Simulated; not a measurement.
This script makes vertical energies of changing the electron count of CH₄FGeNSi, SMILES N#C[SiH](F)[GeH3] with the Python package of the program (0.2.0).

The script, `ip.py`:
```python
"""Vertical ionisation energy and electron affinity of CH4FGeNSi."""

import logging
import sys

import dft as az

logging.basicConfig(stream=sys.stdout, format="%(levelname)s %(message)s")
log = logging.getLogger("dft_job")
log.setLevel(logging.INFO)


def energy_of(molecule, charge=0, unpaired=0):
    calc = molecule.calculation().basis(gaussian="def2-SVPD").functional("pbe0", dispersion="d3bj")
    if charge:
        calc = calc.charge(charge)
    if unpaired:
        calc = calc.spin("collinear", total=unpaired)
    return calc.run(threads=1).report["free_energy_ev"]

geometry_ang = [
    ("N", (2.8534, 1.1912, 0.3182)),
    ("C", (1.9867, 0.4571, 0.0976)),
    ("Si", (0.6261, -0.6943, -0.2483)),
    ("F", (0.7467, -2.0305, 0.773)),
    ("Ge", (-1.3923, 0.3746, 0.116)),
    ("H", (0.7012, -1.1368, -1.6484)),
    ("H", (-1.4669, 0.8414, 1.5921)),
    ("H", (-2.5556, -0.6066, -0.1781)),
    ("H", (-1.4992, 1.6038, -0.8221)),
]
mol = az.Crystal.molecule()
for symbol, xyz in geometry_ang:
    mol = mol.atom(symbol, xyz)

# delta-SCF style differences, no relaxation
parent = energy_of(mol, 0, 0)
cation = energy_of(mol, 1, 1)
log.info(f"E(N)   = {parent:.5f} eV")
log.info(f"E(N-1) = {cation:.5f} eV  (1 unpaired)")
log.info(f"vertical ionisation energy {cation - parent:.3f} eV")
anion = energy_of(mol, -1, 1)
log.info(f"E(N+1) = {anion:.5f} eV  (1 unpaired)")
log.info(f"vertical electron affinity {parent - anion:.3f} eV" + ("" if anion < parent else " (unbound in this basis)"))
log.info(f"fundamental gap IP - EA = {cation + anion - 2 * parent:.3f} eV")
```

What does it cost to change the electron count at this fixed geometry?

At this unrelaxed geometry removing an electron costs 10.98 eV and adding one releases 0.17 eV.

The run itself:

```console
$ python ip.py
INFO E(N)   = -69676.52134 eV
INFO E(N-1) = -69665.53915 eV  (1 unpaired)
INFO vertical ionisation energy 10.982 eV
INFO E(N+1) = -69676.69090 eV  (1 unpaired)
INFO vertical electron affinity 0.170 eV
INFO fundamental gap IP - EA = 10.813 eV
```

Caveats:
- Total energies depend on the basis set; only differences at equal settings carry meaning.
- The geometry is a force-field or estimated start, not a minimum of this method, and the basis set is short of its limit. All parts are taken at fixed geometry, without zero-point energy. At an unrelaxed start these energies can be a whole eV from those at the minimum, and a small affinity can change sign.
- Finished in 43 s on 1 thread of Arm Neoverse V2, on a shared host, peak memory 0.62 GiB.
